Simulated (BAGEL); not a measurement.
# A workflow on singlet Si2NH5F+

We compute a single-point energy (singlet Si2NH5F+, HF/def2-SVP), then a single-point energy (doublet Si2NH5F, NEVPT2(3,3)/def2-SVP) of FH5NSi2. 

The calculation is run with BAGEL 1.2.2.

**1. Starting point**

Si2NH5F+: 9 atoms, total charge +1, spin state singlet. As SMILES of the parent species, `F[SiH2]N[SiH2]`. One bond was lengthened or shortened from a relaxed shape. That shape belongs to the parent species and isn't relaxed for this state.

Bond lengths: F1–Si2 1.600 Å, Si2–N3 1.712 Å, N3–Si4 1.736 Å, Si2–H5 1.702 Å, Si2–H6 1.477 Å, N3–H7 1.012 Å, Si4–H8 1.489 Å, Si4–H9 1.494 Å. Some angles: F1–Si2–N3 112.4°, Si2–N3–Si4 128.4°, F1–Si2–H5 106.1°, F1–Si2–H6 106.9°, N3–Si2–H5 109.2°, N3–Si2–H6 108.5°, Si2–N3–H7 115.7°, Si4–N3–H7 115.2°, N3–Si4–H8 106.6°, N3–Si4–H9 109.5°.

**2. The energy at HF/def2-SVP (density fitting with svp-jkfit) (run 1)**

Input file input.json:

```json
{ "bagel": [

{
  "title": "molecule",
  "basis": "svp",
  "df_basis": "svp-jkfit",
  "angstrom": true,
  "geometry": [
    { "atom": "F", "xyz": [   -1.907850,    1.107571,   -1.032710 ] },
    { "atom": "Si", "xyz": [   -0.417650,    1.022271,   -0.455810 ] },
    { "atom": "N", "xyz": [    0.111850,   -0.592729,   -0.253910 ] },
    { "atom": "Si", "xyz": [   -0.106050,   -1.634929,    1.116990 ] },
    { "atom": "H", "xyz": [    0.576300,    1.799100,   -1.598800 ] },
    { "atom": "H", "xyz": [   -0.432450,    1.678471,    0.867890 ] },
    { "atom": "H", "xyz": [    0.470750,   -1.043529,   -1.085410 ] },
    { "atom": "H", "xyz": [   -0.375950,   -0.751329,    2.285290 ] },
    { "atom": "H", "xyz": [    1.132150,   -2.442029,    1.331790 ] }
  ]
},
{
  "title": "hf",
  "charge": 1
},
{
  "title": "print",
  "file": "orbitals.molden",
  "orbitals": true
}

]}
```

Command:

```bash
BAGEL_NUM_THREADS=1 BAGEL input.json > input.out
```

Output:

```text
* using 1 threads per process

  ===============================================================
  ===============================================================

  *** Geometry ***

  { "atom" : "F", "xyz" : [     -3.605314,      2.093006,     -1.951539 ] },
  { "atom" : "Si", "xyz" : [     -0.789244,      1.931812,     -0.861356 ] },
  { "atom" : "N", "xyz" : [      0.211366,     -1.120095,     -0.479820 ] },
  { "atom" : "Si", "xyz" : [     -0.200405,     -3.089568,      2.110805 ] },
  { "atom" : "H", "xyz" : [      1.089049,      3.399806,     -3.021294 ] },
  { "atom" : "H", "xyz" : [     -0.817212,      3.171850,      1.640074 ] },
  { "atom" : "H", "xyz" : [      0.889589,     -1.971984,     -2.051128 ] },
  { "atom" : "H", "xyz" : [     -0.710443,     -1.419806,      4.318572 ] },
  { "atom" : "H", "xyz" : [      2.139453,     -4.614766,      2.516718 ] },

  Number of auxiliary basis functions:      500

  Since a DF basis is specified, we compute 2- and 3-index integrals:
    o Being stored without compression. Storage requirement is 0.032 GB

  Number of basis functions:       89
  Number of electrons      :       49

    * METHOD: MOLECULE                             0.26

  *** RHF ***

  === Nuclear Repulsion ===
   216.0663634461

      * DIIS with orbital gradients will be used.

  === RHF iteration (svp) ===
      0       -733.89504720          0.01822199           0.09
      1       -734.05100356          0.01176534           0.09
      2       -734.12533184          0.00130760           0.09
      3       -734.12688933          0.00039809           0.09
      4       -734.12698966          0.00013625           0.09
      5       -734.12700809          0.00004681           0.09
      6       -734.12701147          0.00001838           0.09
      7       -734.12701228          0.00000537           0.09
      8       -734.12701233          0.00000143           0.09
      9       -734.12701234          0.00000080           0.09
     10       -734.12701234          0.00000023           0.09
     11       -734.12701234          0.00000010           0.09
     12       -734.12701234          0.00000004           0.09
     13       -734.12701234          0.00000002           0.09
     14       -734.12701234          0.00000001           0.09
    * SCF iteration converged.

    * Permanent dipole moment:
           (   -1.011184,     2.849701,    -1.565894) a.u.

    * METHOD: HF                                   1.58

    * METHOD: PRINT                                0.02

  ===============================================================
```

Run time: 2 s. Hardware: 1 thread of Arm Neoverse V1, shared host; peak memory 0.15 GiB.

**3. Doublet neutral Si2NH5F: a single-point energy at NEVPT2(3,3)/def2-SVP (density fitting with svp-jkfit) (run 2)**

Input file job.json:

```json
{ "bagel" : [

{
  "title" : "molecule",
  "basis" : "svp",
  "df_basis" : "svp-jkfit",
  "angstrom" : true,
  "geometry" : [
    { "atom" : "F", "xyz" : [   -1.907850,    1.107571,   -1.032710 ] },
    { "atom" : "Si", "xyz" : [   -0.417650,    1.022271,   -0.455810 ] },
    { "atom" : "N", "xyz" : [    0.111850,   -0.592729,   -0.253910 ] },
    { "atom" : "Si", "xyz" : [   -0.106050,   -1.634929,    1.116990 ] },
    { "atom" : "H", "xyz" : [    0.576300,    1.799100,   -1.598800 ] },
    { "atom" : "H", "xyz" : [   -0.432450,    1.678471,    0.867890 ] },
    { "atom" : "H", "xyz" : [    0.470750,   -1.043529,   -1.085410 ] },
    { "atom" : "H", "xyz" : [   -0.375950,   -0.751329,    2.285290 ] },
    { "atom" : "H", "xyz" : [    1.132150,   -2.442029,    1.331790 ] }
  ]
},
{ "title" : "hf", "charge" : 1 },
{ "title" : "casscf", "nstate" : 1, "nact" : 3, "nclosed" : 23, "nspin" : 1, "active" : [24, 25, 31], "maxiter" : 200, "natocc" : true },
{
  "title" : "nevpt2",
  "nstate" : 1,
  "nact" : 3,
  "nclosed" : 23,
  "nspin" : 1,
  "active" : [24, 25, 31],
  "maxiter" : 200,
  "natocc" : true,
  "ncore" : 12
},
{ "title" : "print", "file" : "orbitals.molden", "orbitals" : true }

]}
```

Command:

```bash
BAGEL_NUM_THREADS=1 BAGEL job.json > job.out
```

Output:

```text
* using 1 threads per process

  ===============================================================
  ===============================================================

  *** Geometry ***

  { "atom" : "F", "xyz" : [     -3.605314,      2.093006,     -1.951539 ] },
  { "atom" : "Si", "xyz" : [     -0.789244,      1.931812,     -0.861356 ] },
  { "atom" : "N", "xyz" : [      0.211366,     -1.120095,     -0.479820 ] },
  { "atom" : "Si", "xyz" : [     -0.200405,     -3.089568,      2.110805 ] },
  { "atom" : "H", "xyz" : [      1.089049,      3.399806,     -3.021294 ] },
  { "atom" : "H", "xyz" : [     -0.817212,      3.171850,      1.640074 ] },
  { "atom" : "H", "xyz" : [      0.889589,     -1.971984,     -2.051128 ] },
  { "atom" : "H", "xyz" : [     -0.710443,     -1.419806,      4.318572 ] },
  { "atom" : "H", "xyz" : [      2.139453,     -4.614766,      2.516718 ] },

  Number of auxiliary basis functions:      500

  Since a DF basis is specified, we compute 2- and 3-index integrals:
    o Being stored without compression. Storage requirement is 0.032 GB

  Number of basis functions:       89
  Number of electrons      :       49

    * METHOD: MOLECULE                             0.26

  *** RHF ***

  === Nuclear Repulsion ===
   216.0663634461

      * DIIS with orbital gradients will be used.

  === RHF iteration (svp) ===
      0       -733.89504720          0.01822199           0.10
      1       -734.05100356          0.01176534           0.09
      2       -734.12533184          0.00130760           0.09
      3       -734.12688933          0.00039809           0.09
      4       -734.12698966          0.00013625           0.09
      5       -734.12700809          0.00004681           0.09
      6       -734.12701147          0.00001838           0.09
      7       -734.12701228          0.00000537           0.09
      8       -734.12701233          0.00000143           0.09
      9       -734.12701234          0.00000080           0.09
     10       -734.12701234          0.00000023           0.09
     11       -734.12701234          0.00000010           0.09
     12       -734.12701234          0.00000004           0.09
     13       -734.12701234          0.00000002           0.09
     14       -734.12701234          0.00000001           0.09
    * SCF iteration converged.

    * Permanent dipole moment:
           (   -1.011184,     2.849701,    -1.565894) a.u.

    * METHOD: HF                                   1.59

  ---------------------------
      CASSCF calculation
  ---------------------------

    ==== Active orbitals : =====
         Orbital 24
         Orbital 25
         Orbital 31
    ============================

    * nstate   :      1
    * nclosed  :     23
    * nact     :      3
    * nvirt    :     63
  === CASSCF iteration (svp) ===

    * Using the second-order algorithm

      0  0      -734.38222511     1.11e-02      0.04

      1  0      -734.41577140     7.09e-04      0.55

      2  0      -734.43010619     8.37e-04      0.48

      3  0      -734.43146476     1.45e-04      0.52

      4  0      -734.43148704     3.49e-05      0.54

      5  0      -734.43148771     7.99e-06      0.54

      6  0      -734.43148774     1.76e-06      0.54

      7  0      -734.43148774     3.79e-07      0.55

      8  0      -734.43148774     8.11e-08      0.51

      9  0      -734.43148774     1.73e-08      0.48

     10  0      -734.43148774     3.69e-09      0.41

    * Second-order optimization converged. *

     guess   0:   closed 1..                  open .1.

  === FCI iteration ===

      0  0      -734.41375219     4.70e-02      0.00
      1  0      -734.43147776     1.04e-03      0.00
      2  0      -734.43148749     1.50e-04      0.00
      3  0      -734.43148774     1.69e-05      0.00
      4  0      -734.43148774     1.04e-06      0.00
      5  0      -734.43148774     1.09e-07      0.00
      6  0      -734.43148774     6.87e-09      0.00
      7  0 *    -734.43148774     6.14e-16      0.00

     * ci vector, state   0, <S^2> = 0.7500
       2a.    -0.9921632302
       .a2    -0.1244816044

    * METHOD: CASSCF                               5.37

    * freezing 12 orbitals

  === DF-NEVPT2 calculation ===

    * 3-index integral transformation done
    * assembly done

      NEVPT2 correlation energy:   -0.5160270127      0.22

          (+0)     -0.4555784847
          (+0)'    -0.0058663357
          (+1)     -0.0166820616
          (+1)'    -0.0000383041
          (+2)     -0.0001850256
          (-1)     -0.0290110465
          (-1)'    -0.0000885256
          (-2)     -0.0085772289

      NEVPT2 total energy:       -734.9475147560

    * METHOD: NEVPT2                               0.40

    * METHOD: PRINT                                0.02

  ===============================================================
```

It took 7.8 s on 1 thread of Arm Neoverse V1, shared host; peak memory 0.15 GiB.

**4. What came out**

| quantity | value |
| --- | --- |
| run 1, HF/def2-SVP: total energy | -734.12701 Eh |
| run 1, HF/def2-SVP: HOMO energy | -16.58 eV |
| run 1, HF/def2-SVP: LUMO energy | -6.90 eV |
| run 1, HF/def2-SVP: HOMO–LUMO gap | 9.67 eV |
| doublet neutral Si2NH5F: total energy | -734.94751 Eh |
